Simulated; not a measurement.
# GeF+ (triplet): energies up the ladder

The task, for GeF+ (triplet): energies up the ladder. Charge +1. Spin multiplicity 3.

Computed with an electronic-structure code (the levels named in each step, unless a step's input says otherwise).

**1. Starting point**

Bond lengths: F1–Ge2 1.828 Å.

Coordinates:

```xyz
2

F     0.0000    0.0000    0.0000
Ge    0.0000    0.0000    1.8280
```

**2. A rough first relaxation, PBE-D4/def2-SVP**

File input.yaml:

```yaml
crystal:
  periodic: [false, false, false]
  atoms:
    - { symbol: F, position_ang: [0.0, 0.0, 0.0] }
    - { symbol: Ge, position_ang: [0.0, 0.0, 1.82797] }
magnetization:
  spin_polarized: true
  initial_magnetization: 2
total_charge: 1
basis:
  gaussian: { orbitals: def2-SVP }
hamiltonian:
  xc: pbe
  dispersion: d4
relax:
  f_tol: 0.03
  max_steps: 200
```

Command:

```bash
dft run input.yaml --threads 2 --pin off --max-ram 5120MiB --backend cpu --events-out ev --progress --plain --runs-dir out
```

Log, cut to the lines that bear on the results:

```text
Warning: RAYON_NUM_THREADS=2 ignored (pool sized by the plan → 2); use --threads N
[...]
Functional definition: PBE
[...]
499 factors; their error is unknown
[...]
mean field -59201.93127780 eV, -2175.6308459489 hartree, gradient 1.5e-5 eV, S^2 2.003204; 11 other end points of the search recorded, 0 dependent functions left out
[...]
reference -59201.93130374 eV, -2175.6308469020 hartree; 21, 19 occupied and 25, 27 virtual orbitals, 499 factors
relax step   1: F+E_penalty+E_count = -59201.94567161 eV  Δ(F+E_penalty+E_count) = +0.000e0 eV  max|allowed force component| = 9.964e-1 eV/Å  Δτ_max = 0.0000 Å  (232 SCF iters, accepted)
[...]
relax step   3: F+E_penalty+E_count = -59201.98006324 eV  Δ(F+E_penalty+E_count) = -1.319e-2 eV  max|allowed force component| = 1.892e-1 eV/Å  Δτ_max = 0.0247 Å  (29 SCF iters, accepted)
[...]
relax step   4: F+E_penalty+E_count = -59201.98094539 eV  Δ(F+E_penalty+E_count) = -8.821e-4 eV  max|allowed force component| = 2.601e-3 eV/Å  Δτ_max = 0.0048 Å  (26 SCF iters, accepted)
499 factors; their error is unknown
[...]
mean field -59201.96648558 eV, -2175.6321398107 hartree, gradient 8.9e-6 eV, S^2 2.002658; 6 other end points of the search recorded, 0 dependent functions left out
[...]
reference -59201.96651195 eV, -2175.6321407801 hartree; 21, 19 occupied and 25, 27 virtual orbitals, 499 factors
Total energy: -59201.98097177 eV, -2175.6326721684 hartree
Atom 0 at     0.000000     0.000000     0.032555 Å, force    -0.000000     0.000000     0.002601 eV/Å
Atom 1 at    -0.000000    -0.000000     1.795415 Å, force    -0.000000    -0.000000    -0.002601 eV/Å
Dipole moment:    -0.000000     0.000000     0.525321 e Å
```

Wall time 6.6 s (2 threads of Arm Neoverse V1, shared host); peak memory 0.1 GiB.

Step by step:

| step | energy from step 1 (eV) | largest force component (eV/Å) |
| --- | --- | --- |
| 1 | 0.0000 | 0.9964 |
| 2 | -0.0212 | 0.6702 |
| 3 | -0.0344 | 0.1892 |
| 4 | -0.0353 | 0.0026 |

Step 1 is the start.

Before: Bond lengths: F1–Ge2 1.828 Å.

After: Bond lengths: F1–Ge2 1.763 Å.

**3. Relaxation, PBE0-D4/def2-TZVPP**

File input.yaml:

```yaml
crystal:
  periodic: [false, false, false]
  atoms:
    - { symbol: F, position_ang: [0.0, 0.0, 0.03255502] }
    - { symbol: Ge, position_ang: [0.0, 0.0, 1.79541498] }
magnetization:
  spin_polarized: true
  initial_magnetization: 2
total_charge: 1
basis:
  gaussian: { orbitals: def2-TZVPP }
hamiltonian:
  xc: pbe0
  dispersion: d4
relax:
  f_tol: 0.002
  max_steps: 150
```

Command:

```bash
dft run input.yaml --threads 2 --pin off --max-ram 5120MiB --backend cpu --events-out ev --progress --plain --runs-dir out
```

Log, cut to the lines that bear on the results:

```text
Warning: RAYON_NUM_THREADS=2 ignored (pool sized by the plan → 2); use --threads N
[...]
Functional definition: PBE0
[...]
557 factors; their error is unknown
[...]
mean field -59213.80121877 eV, -2176.0670582339 hartree, gradient 9.2e-6 eV, S^2 2.007406; 1 other end points of the search recorded, 0 dependent functions left out
[...]
reference -59213.80123854 eV, -2176.0670589604 hartree; 21, 19 occupied and 58, 60 virtual orbitals, 557 factors
relax step   1: F+E_penalty+E_count = -59213.81311212 eV  Δ(F+E_penalty+E_count) = +0.000e0 eV  max|allowed force component| = 9.463e-1 eV/Å  Δτ_max = 0.0000 Å  (45 SCF iters, accepted)
[...]
relax step   3: F+E_penalty+E_count = -59213.83781902 eV  Δ(F+E_penalty+E_count) = -9.617e-3 eV  max|allowed force component| = 1.535e-1 eV/Å  Δτ_max = 0.0185 Å  (34 SCF iters, accepted)
[...]
relax step   4: F+E_penalty+E_count = -59213.83830450 eV  Δ(F+E_penalty+E_count) = -4.855e-4 eV  max|allowed force component| = 1.004e-3 eV/Å  Δτ_max = 0.0032 Å  (34 SCF iters, accepted)
557 factors; their error is unknown
[...]
mean field -59213.82637083 eV, -2176.0679825549 hartree, gradient 1.5e-5 eV, S^2 2.005720; 1 other end points of the search recorded, 0 dependent functions left out
[...]
reference -59213.82639067 eV, -2176.0679832839 hartree; 21, 19 occupied and 58, 60 virtual orbitals, 557 factors
Total energy: -59213.83832434 eV, -2176.0684218382 hartree
Atom 0 at    -0.000000    -0.000000     0.057331 Å, force     0.000000    -0.000000     0.001004 eV/Å
Atom 1 at     0.000000     0.000000     1.770639 Å, force     0.000000     0.000000    -0.001004 eV/Å
Dipole moment:    -0.000000    -0.000000     0.562622 e Å
```

Run time: 6.2 s. Hardware: 2 threads of Arm Neoverse V1, shared host; peak memory 0.15 GiB.

Relaxation path:

| step | energy from step 1 (eV) | largest force component (eV/Å) |
| --- | --- | --- |
| 1 | 0.0000 | 0.9463 |
| 2 | -0.0151 | 0.6327 |
| 3 | -0.0247 | 0.1535 |
| 4 | -0.0252 | 0.0010 |

Step 1 is the start.

Before: Bond lengths: F1–Ge2 1.763 Å.

After: Bond lengths: F1–Ge2 1.713 Å.

**4. Frequencies, PBE0-D4/def2-TZVPP**

File input.yaml:

```yaml
crystal:
  periodic: [false, false, false]
  atoms:
    - { symbol: F, position_ang: [0.0, 0.0, 0.0573308] }
    - { symbol: Ge, position_ang: [0.0, 0.0, 1.7706392] }
magnetization:
  spin_polarized: true
  initial_magnetization: 2
total_charge: 1
basis:
  gaussian: { orbitals: def2-TZVPP }
hamiltonian:
  xc: pbe0
  dispersion: d4
phonons: {}
```

Command:

```bash
dft run input.yaml --threads 2 --pin off --max-ram 5120MiB --backend cpu --events-out ev --progress --plain --runs-dir out
```

Log, cut to the lines that bear on the results:

```text
Warning: RAYON_NUM_THREADS=2 ignored (pool sized by the plan → 2); use --threads N
[...]
Functional definition: PBE0
[...]
557 factors; their error is unknown
[...]
mean field -59213.82637083 eV, -2176.0679825549 hartree, gradient 2.3e-5 eV, S^2 2.005720; 0 other end points of the search recorded, 0 dependent functions left out
[...]
reference -59213.82639067 eV, -2176.0679832839 hartree; 21, 19 occupied and 58, 60 virtual orbitals, 557 factors
[...]
557 factors; their error is unknown
mean field -59213.82637083 eV, -2176.0679825549 hartree, gradient 2.2e-6 eV, S^2 2.005720; 0 other end points of the search recorded, 0 dependent functions left out
[...]
reference -59213.82639067 eV, -2176.0679832839 hartree; 21, 19 occupied and 58, 60 virtual orbitals, 557 factors
[...]
557 factors; their error is unknown
[...]
557 factors; their error is unknown
[...]
mean field -59213.82629764 eV, -2176.0679798654 hartree, gradient 2.2e-6 eV, S^2 2.005795; 0 other end points of the search recorded, 0 dependent functions left out
[...]
reference -59213.82631748 eV, -2176.0679805942 hartree; 21, 19 occupied and 58, 60 virtual orbitals, 557 factors
[...]
557 factors; their error is unknown
mean field -59213.82629748 eV, -2176.0679798592 hartree, gradient 2.1e-6 eV, S^2 2.005647; 0 other end points of the search recorded, 0 dependent functions left out
[...]
reference -59213.82631732 eV, -2176.0679805884 hartree; 21, 19 occupied and 58, 60 virtual orbitals, 557 factors
Total energy: -59213.83832434 eV, -2176.0684218382 hartree
Atom 0 at     0.000000     0.000000     0.057331 Å, force     0.000000    -0.000000     0.001001 eV/Å
Atom 1 at     0.000000     0.000000     1.770639 Å, force     0.000000    -0.000000    -0.001001 eV/Å
Dipole moment:    -0.000000    -0.000000     0.562622 e Å
Vibrations: 650.62 cm⁻¹, zero-point energy 0.040334 eV
```

Wall time 11 s (2 threads of Arm Neoverse V1, shared host); peak memory 0.14 GiB.

Harmonic frequencies (cm⁻¹; negative: imaginary): 651.

**5. Single point, PBE-D4/def2-TZVPP**

Changes to input.yaml since step 4:

```diff
@@ -12,4 +12,3 @@
 hamiltonian:
-  xc: pbe0
+  xc: pbe
   dispersion: d4
-phonons: {}
```

Command:

```bash
dft run input.yaml --threads 2 --pin off --max-ram 5120MiB --backend cpu --events-out ev --progress --plain --runs-dir out
```

Log:

```text
Warning: RAYON_NUM_THREADS=2 ignored (pool sized by the plan → 2); use --threads N
Engine: dft, aarch64-unknown-linux-gnu
Functional definition: PBE
  parameter kappa = 0.804
  parameter beta = 0.06672455060314922
  exchange = pbe_x(kappa = kappa, mu = beta*pi^2/3)
  correlation = pbe_c(beta = beta)
514 factors; their error is unknown
mean field evaluation 1: about -59191.8534 eV, gradient 8.2e1 eV
mean field evaluation 2: about -58912.0263 eV, gradient 1.9e2 eV
mean field evaluation 4: about -59203.0561 eV, gradient 4.0e1 eV
mean field evaluation 8: about -59212.5450 eV, gradient 3.0e-1 eV
mean field evaluation 16: about -59212.5329 eV, gradient 4.0e-5 eV
mean field evaluation 32: about -59209.7245 eV, gradient 1.1e-3 eV
mean field evaluation 64: about -59207.1221 eV, gradient 2.5e1 eV
mean field -59212.53291648 eV, -2176.0204489843 hartree, gradient 4.0e-5 eV, S^2 2.002460; 4 other end points of the search recorded, 0 dependent functions left out
reference -59212.53294276 eV, -2176.0204499501 hartree; 21, 19 occupied and 58, 60 virtual orbitals, 514 factors
Total energy: -59212.54745555 eV, -2176.0209832852 hartree
```

Run time: 3.6 s. Hardware: 2 threads of Arm Neoverse V1, shared host; peak memory 0.12 GiB.

**6. Single point, r2SCAN-D4/def2-TZVPP**

Changes to input.yaml since step 5:

```diff
@@ -12,3 +12,3 @@
 hamiltonian:
-  xc: pbe
+  xc: r2scan
   dispersion: d4
```

Command:

```bash
dft run input.yaml --threads 2 --pin off --max-ram 5120MiB --backend cpu --events-out ev --progress --plain --runs-dir out
```

Log:

```text
Warning: RAYON_NUM_THREADS=2 ignored (pool sized by the plan → 2); use --threads N
Engine: dft, aarch64-unknown-linux-gnu
Functional definition: r2SCAN
  parameter k0 = 0.174
  parameter k1 = 0.065
  parameter a1 = 4.9479
  exchange = r2scan_x(k0 = k0, k1 = k1, a1 = a1)
  correlation = r2scan_c
514 factors; their error is unknown
mean field evaluation 1: about -59203.9350 eV, gradient 7.7e1 eV
mean field evaluation 2: about -58953.8379 eV, gradient 1.9e2 eV
mean field evaluation 4: about -59221.1903 eV, gradient 1.6e1 eV
mean field evaluation 8: about -59222.1585 eV, gradient 1.2e-1 eV
mean field evaluation 16: about -59222.1491 eV, gradient 5.3e-5 eV
mean field -59222.14907081 eV, -2176.3738361378 hartree, gradient 1.6e-5 eV, S^2 2.005326; 1 other end points of the search recorded, 0 dependent functions left out
reference -59222.14907963 eV, -2176.3738364621 hartree; 21, 19 occupied and 58, 60 virtual orbitals, 514 factors
Total energy: -59222.15198641 eV, -2176.3739432841 hartree
```

Run time: 3.2 s. Hardware: 2 threads of Arm Neoverse V1, shared host; peak memory 0.14 GiB.

**7. Single point, B3LYP-D4/def2-TZVPP**

Changes to input.yaml since step 6:

```diff
@@ -12,3 +12,3 @@
 hamiltonian:
-  xc: r2scan
+  xc: { name: B3LYP }
   dispersion: d4
```

Command:

```bash
dft run input.yaml --threads 2 --pin off --max-ram 5120MiB --backend cpu --events-out ev --progress --plain --runs-dir out
```

Log:

```text
Warning: RAYON_NUM_THREADS=2 ignored (pool sized by the plan → 2); use --threads N
Engine: dft, aarch64-unknown-linux-gnu
Functional definition: B3LYP
  parameter a0 = 0.2
  parameter ax = 0.72
  parameter ac = 0.81
  exchange = (1 - a0 - ax)*slater_x + ax*b88_x + a0*exact_x
  correlation = (1 - ac)*vwn_rpa_c + ac*lyp_c
545 factors; their error is unknown
mean field evaluation 1: about -59206.7213 eV, gradient 7.6e1 eV
mean field evaluation 2: about -58982.9709 eV, gradient 1.9e2 eV
mean field evaluation 4: about -59223.9190 eV, gradient 1.2e1 eV
mean field evaluation 8: about -59224.4550 eV, gradient 4.5e-2 eV
mean field evaluation 16: about -59224.6818 eV, gradient 1.1e-5 eV
mean field -59224.68176988 eV, -2176.4669111121 hartree, gradient 1.1e-5 eV, S^2 2.004795; 2 other end points of the search recorded, 0 dependent functions left out
reference -59224.68192936 eV, -2176.4669169727 hartree; 21, 19 occupied and 58, 60 virtual orbitals, 545 factors
Total energy: -59224.70611558 eV, -2176.4678058000 hartree
```

It took 1.6 s on 2 threads of Arm Neoverse V1, shared host; peak memory 0.14 GiB.

[end of part 1 of 2]
